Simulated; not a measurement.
# SrMg2: a Sr atom hops into a vacancy

One Sr atom is taken out of one cell of SrMg2. How high is the barrier for its neighbour Sr2, 3.91 Å away, to move into the hole? The program relaxes both ends, then the band.

All numbers below are computed with an electronic-structure code (DFT PBE, plane waves, PAW, scalar-relativistic, no spin polarisation).

### 1 The system as given

The cell holds 11 atoms (Mg8Sr3): a = 6.512 Å, b = 6.512 Å, c = 10.497 Å, α = 90.00°, β = 90.00°, γ = 120.00°.

The empty site lies at (3.23, 1.92, 9.84) Å, and Sr2 starts at (3.25, 1.91, 5.93) Å. All atoms were shaken by about 0.02 Å to break the symmetry.

As a file:

```
CELL_PARAMETERS angstrom
6.51193 0.00000 0.00000
-3.25596 5.63950 0.00000
0.00000 0.00000 10.49674
ATOMIC_POSITIONS crystal
Sr 0.32378 0.65962 0.06217
Sr 0.66765 0.33795 0.56464
Sr 0.33284 0.66694 0.43932
Mg 0.99939 0.99791 0.99869
Mg 0.00394 0.00355 0.50101
Mg 0.83648 0.65898 0.24914
Mg 0.17228 0.83826 0.75114
Mg 0.33623 0.16872 0.25301
Mg 0.16446 0.33501 0.74927
Mg 0.83176 0.16172 0.25045
Mg 0.65971 0.83016 0.74859
```

### 2 Relaxing the ends and the band

crystal.atoms is the first end and neb.final_atoms the second, which differs in Sr2 alone.

Contents of input.yaml:

```yaml
crystal:
  lattice:
    - [6.511926, 0.0, 0.0]
    - [-3.255963, 5.639498, 0.0]
    - [0.0, 0.0, 10.496737]
  atoms:
    - { symbol: Sr, position: [0.32377565, 0.65962143, 0.06216794] }
    - { symbol: Sr, position: [0.66765245, 0.33794628, 0.56463839] }
    - { symbol: Sr, position: [0.33284164, 0.66693898, 0.43931866] }
    - { symbol: Mg, position: [-0.00061388, -0.00208712, -0.00130847] }
    - { symbol: Mg, position: [0.00394204, 0.00355131, 0.50100673] }
    - { symbol: Mg, position: [0.83647706, 0.65897603, 0.24914131] }
    - { symbol: Mg, position: [0.17228105, 0.83825944, 0.75113854] }
    - { symbol: Mg, position: [0.33623242, 0.16871649, 0.25300679] }
    - { symbol: Mg, position: [0.16445933, 0.33501481, 0.74927173] }
    - { symbol: Mg, position: [0.83176054, 0.16172068, 0.25044737] }
    - { symbol: Mg, position: [0.6597058, 0.83016471, 0.74858666] }
kpoints:
  mp_grid: { grid: [3, 3, 2] }
magnetization:
  spin_polarized: false
scf:
  occupations: { method: cold, width: 0.15 }
hamiltonian:
  pseudopotentials: { kind: paw }
  xc: pbe
basis:
  ecutwfc: 420
neb:
  images: 5
  relax_end_points: true
  climbing: true
  f_tol: 0.05
  max_iterations: 40
  order_check: false
  final_atoms:
    - { symbol: Sr, position: [0.32377565, 0.65962143, 0.06216794] }
    - { symbol: Sr, position: [0.66679729, 0.34058748, 0.93737241] }
    - { symbol: Sr, position: [0.33284164, 0.66693898, 0.43931866] }
    - { symbol: Mg, position: [-0.00061388, -0.00208712, -0.00130847] }
    - { symbol: Mg, position: [0.00394204, 0.00355131, 0.50100673] }
    - { symbol: Mg, position: [0.83647706, 0.65897603, 0.24914131] }
    - { symbol: Mg, position: [0.17228105, 0.83825944, 0.75113854] }
    - { symbol: Mg, position: [0.33623242, 0.16871649, 0.25300679] }
    - { symbol: Mg, position: [0.16445933, 0.33501481, 0.74927173] }
    - { symbol: Mg, position: [0.83176054, 0.16172068, 0.25044737] }
    - { symbol: Mg, position: [0.6597058, 0.83016471, 0.74858666] }
```

Run with:

```
> dft run input.yaml --threads 4 --pin off --max-ram 8192MiB --backend cpu --events-out ev --progress --plain --runs-dir out
```

Log, shortened:

```text
Warning: neb: disabling space-group detection — the band's intermediate images generally break the endpoint symmetry, so no spatial operation reduces the k-mesh or symmetrises the density, except that a semilocal band can use its path's symmetry ahead of convergence; time reversal is [...]
Warning: RAYON_NUM_THREADS=4 ignored (pool sized by the plan → 4); use --threads N
[...]
Pseudopotentials: kind: paw
Pseudopotential: Sr, paw, valence charge 10, recommended cutoff 420 eV (normal), Sr.paw
Pseudopotential: Mg, paw, valence charge 10, recommended cutoff 420 eV (normal), Mg.paw
Functional definition: PBE
[...]
parallel-image band execution: 4 concurrent image workers
NEB image 0
Crystal: 11 atoms, lattice volume = 385.482 Å³
Basis set: ecut = 420 eV, 7511 PW (Γ), exchange–correlation on 90×90×144 points (8 copies of the dense FFT grid, shifted against one another)
Bands: 66, of which v1, the nominal top of the filled ones, is band 55 counted from 1 (54 counted from 0)
Symmetry: 1 space group operations
k-points: 10 of 18 (time reversal used)
[...]
SCF iter   1: F=—  HF=-26022.869647 eV  |F-HF|=—  |Δ(HF+E_count)|=         —  Δρ=1.54e-3  dr2=3.50e-2  ethr=1.77e-3  ⟨swp⟩=11.1  Hψ=3421  notcnv=0
[...]
NSCF: frozen V_eff on 10 k-points
NEB image 6
[...]
SCF iter   2: F=—  HF=-26022.869466 eV  |F-HF|=—  |Δ(HF+E_count)|=   3.79e-3  S|Δr|=    0.00e0  Δρ=6.61e-4  dr2=8.49e-3  ethr=3.16e-5  ⟨swp⟩=2.9  Hψ=959  notcnv=0
[...]
NSCF: frozen V_eff on 10 k-points
NEB end point (image 0): max|allowed force component| = 2.069e-1 eV/Å (the criterion of neb.relax_end_points is 1.000e-2)
NEB end point (image 6): max|allowed force component| = 1.964e-1 eV/Å (the criterion of neb.relax_end_points is 1.000e-2)
NEB image 0, for its relaxation
[...]
NEB image 0, for its relaxation
[...]
NEB image 0, for its relaxation
[...]
NEB image 0, for its relaxation
[...]
NEB image 0
[...]
NSCF: frozen V_eff on 10 k-points
NEB end point (image 0): relaxed in 21 SCF iterations, 0.029646 eV lower, largest move of an atom 0.109 Å; not tested for a saddle point
NEB image 6, for its relaxation
[...]
NEB image 6, for its relaxation
[...]
NEB image 6, for its relaxation
[...]
NEB image 6, for its relaxation
[...]
NEB image 6
[...]
NSCF: frozen V_eff on 10 k-points
NEB end point (image 6): relaxed in 21 SCF iterations, 0.033650 eV lower, largest move of an atom 0.127 Å; not tested for a saddle point
NEB image 1
[...]
NEB image 2
[...]
[...]
```

### 3 More of the same log

The log, continued, shortened:

```text
[...]
NEB image 3
[...]
NEB image 4
[...]
NEB image 5
[...]
NEB iter   1: max|band force component| = 1.179e-1 eV/Å  barrier→ = 0.7551 eV  barrier← = 0.7551 eV  CI = image 3  Δτ_max = 0.0272 Å  (60 SCF iters)
[...]
NEB iter   2: max|band force component| = 4.110e-2 eV/Å  barrier→ = 0.7504 eV  barrier← = 0.7504 eV  CI = image 3  Δτ_max = 0.0000 Å  (32 SCF iters)
SCF converged after 6 iterations
Stability not checked: this state was not tested for a lower state beside it, because cold or Methfessel-Paxton smearing, or corrected tetrahedra, fill the levels in a way that the test cannot read (fill_not_monotonic; see scf.lower_state_search)
Free energy (F): -26022.152409 eV
[...]
E sigma→0 (E₀):  -26022.131785 eV
[...]
    - [0.0, 0.0, 10.496737]
  atoms:
    - { symbol: Sr, position: [0.33285124042586045, 0.6660621893374741, 0.057660203647574224] }
    - { symbol: Sr, position: [0.6661877658617693, 0.3327416064116032, 0.7503481716125046] }
    - { symbol: Sr, position: [0.33285330906681454, 0.6660797046134854, 0.4430257542667719] }
    - { symbol: Mg, position: [-0.0004976220825682206, -0.0006241016191915447, -0.004023206655043668] }
    - { symbol: Mg, position: [-0.0004760216112272715, -0.000587470978151328, 0.5047088194818915] }
    - { symbol: Mg, position: [0.8325409934408212, 0.6654466522833214, 0.25034451177991823] }
    - { symbol: Mg, position: [0.16802266535354554, 0.8309111596610881, 0.7503482264962635] }
    - { symbol: Mg, position: [0.3334960023942946, 0.16639123172512857, 0.2503329090913535] }
    - { symbol: Mg, position: [0.16800941011504072, 0.3363928056510749, 0.7503463373983794] }
    - { symbol: Mg, position: [0.8325419008120272, 0.16640688163589895, 0.2503378645664027] }
    - { symbol: Mg, position: [0.6625568762236222, 0.8309229812782688, 0.7503530683139847] }
```

Run time: 2 min. Hardware: 4 threads of Arm Neoverse V2, shared host; peak memory 1.8 GiB.

### 4 What the band shows

Images 0 and 6 are the ends. Energies count from image 0; the path length is the program's own measure over all atoms.

```tsv
image	path (Å)	energy (eV)	Sr2 x y z (Å)	band force (eV/Å)
0	0.000	0.0000	3.26 1.88 6.03	-
1	0.585	0.1952	3.26 1.88 6.65	0.032
2	1.170	0.5596	3.25 1.88 7.26	0.041
3*	1.755	0.7504	3.25 1.88 7.88	0.025
4	2.340	0.5595	3.25 1.88 8.49	0.041
5	2.925	0.1949	3.25 1.88 9.11	0.032
6	3.510	0.0000	3.25 1.88 9.72	-
```

The star marks the climbing image.

image, energy (eV) and a bar:
```
        0      0.000 
        1      0.195 ########
        2      0.560 ######################
        3      0.750 ##############################
        4      0.559 ######################
        5      0.195 ########
        6      0.000
```

The band as a trajectory file:

```xyz
11
Lattice="6.512 0.000 0.000 -3.256 5.639 0.000 0.000 0.000 10.497" Properties=species:S:1:pos:R:3 pbc="T T T" image=0 dE=0.0000
Sr    0.000    3.756    0.566
Sr    3.255    1.876    6.031
Sr   -0.001    3.756    4.562
Mg   -0.001   -0.004   -0.022
Mg   -0.001   -0.004    5.285
Mg    3.255    3.746    2.633
Mg   -1.614    4.687    7.874
Mg    1.636    0.941    2.633
Mg    0.000    1.893    7.874
Mg    4.875    0.941    2.633
Mg    1.613    4.688    7.874
11
Lattice="6.512 0.000 0.000 -3.256 5.639 0.000 0.000 0.000 10.497" Properties=species:S:1:pos:R:3 pbc="T T T" image=1 dE=0.1952
Sr   -0.001    3.756    0.568
Sr    3.255    1.876    6.646
Sr   -0.001    3.756    4.587
Mg   -0.001   -0.004   -0.035
Mg   -0.001   -0.004    5.283
Mg    3.255    3.744    2.618
Mg   -1.612    4.686    7.897
Mg    1.638    0.942    2.618
Mg   -0.001    1.896    7.897
Mg    4.873    0.942    2.618
Mg    1.610    4.686    7.897
11
Lattice="6.512 0.000 0.000 -3.256 5.639 0.000 0.000 0.000 10.497" Properties=species:S:1:pos:R:3 pbc="T T T" image=2 dE=0.5596
Sr   -0.001    3.756    0.581
Sr    3.255    1.876    7.262
Sr   -0.001    3.756    4.619
Mg   -0.001   -0.004   -0.044
Mg   -0.001   -0.004    5.291
Mg    3.255    3.750    2.616
Mg   -1.610    4.685    7.897
Mg    1.633    0.940    2.616
Mg   -0.001    1.898    7.897
Mg    4.877    0.940    2.616
Mg    1.609    4.685    7.897
11
Lattice="6.512 0.000 0.000 -3.256 5.639 0.000 0.000 0.000 10.497" Properties=species:S:1:pos:R:3 pbc="T T T" image=3 dE=0.7504
Sr   -0.001    3.756    0.605
Sr    3.255    1.876    7.876
Sr   -0.001    3.756    4.650
Mg   -0.001   -0.004   -0.042
Mg   -0.001   -0.003    5.298
Mg    3.255    3.753    2.628
Mg   -1.611    4.686    7.876
Mg    1.630    0.938    2.628
Mg   -0.001    1.897    7.876
Mg    4.880    0.938    2.628
Mg    1.609    4.686    7.876
11
Lattice="6.512 0.000 0.000 -3.256 5.639 0.000 0.000 0.000 10.497" Properties=species:S:1:pos:R:3 pbc="T T T" image=4 dE=0.5595
Sr   -0.001    3.756    0.636
Sr    3.255    1.877    8.491
Sr   -0.001    3.757    4.675
Mg   -0.001   -0.003   -0.036
Mg   -0.001   -0.003    5.300
Mg    3.255    3.750    2.640
Mg   -1.611    4.686    7.855
Mg    1.632    0.940    2.640
Mg   -0.001    1.898    7.855
Mg    4.877    0.940    2.640
Mg    1.608    4.686    7.855
11
Lattice="6.512 0.000 0.000 -3.256 5.639 0.000 0.000 0.000 10.497" Properties=species:S:1:pos:R:3 pbc="T T T" image=5 dE=0.1949
Sr   -0.002    3.757    0.669
Sr    3.254    1.877    9.107
Sr   -0.002    3.757    4.688
Mg   -0.002   -0.003   -0.027
Mg   -0.002   -0.003    5.291
Mg    3.254    3.745    2.637
Mg   -1.613    4.687    7.855
Mg    1.637    0.943    2.637
Mg   -0.002    1.896    7.855
Mg    4.872    0.943    2.637
Mg    1.610    4.687    7.855
11
Lattice="6.512 0.000 0.000 -3.256 5.639 0.000 0.000 0.000 10.497" Properties=species:S:1:pos:R:3 pbc="T T T" image=6 dE=0.0000
Sr   -0.002    3.757    0.693
Sr    3.254    1.877    9.722
Sr   -0.002    3.757    4.690
Mg   -0.002   -0.003   -0.030
Mg   -0.002   -0.003    5.278
Mg    3.254    3.748    2.622
Mg   -1.615    4.688    7.878
Mg    1.634    0.942    2.622
Mg   -0.002    1.894    7.878
Mg    4.874    0.942    2.622
Mg    1.612    4.689    7.879
```

### 5 Results

| quantity | value |
| --- | --- |
| relaxation of the ends | 0.030 eV lower, moves up to 0.11 Å; 0.034 eV lower, moves up to 0.13 Å |
| barrier forwards | 0.75 eV |
| barrier backwards | 0.75 eV |
| second end relative to first | 0.000 eV |
| highest image | 3 of 0 to 6, climbing |
| band iterations | 2 |

In words: The top lies 0.75 eV above the first end, or 29 kT at room temperature, which at an assumed attempt frequency of 10^13 s⁻¹ means a rate near 10^0 s⁻¹. Both ends agree in energy to 1 meV. The input switches the test of curvatures off, so the top was not shown to be a first-order saddle. In 11 atoms the vacancy feels its images, and neither cell size nor mesh was tested.
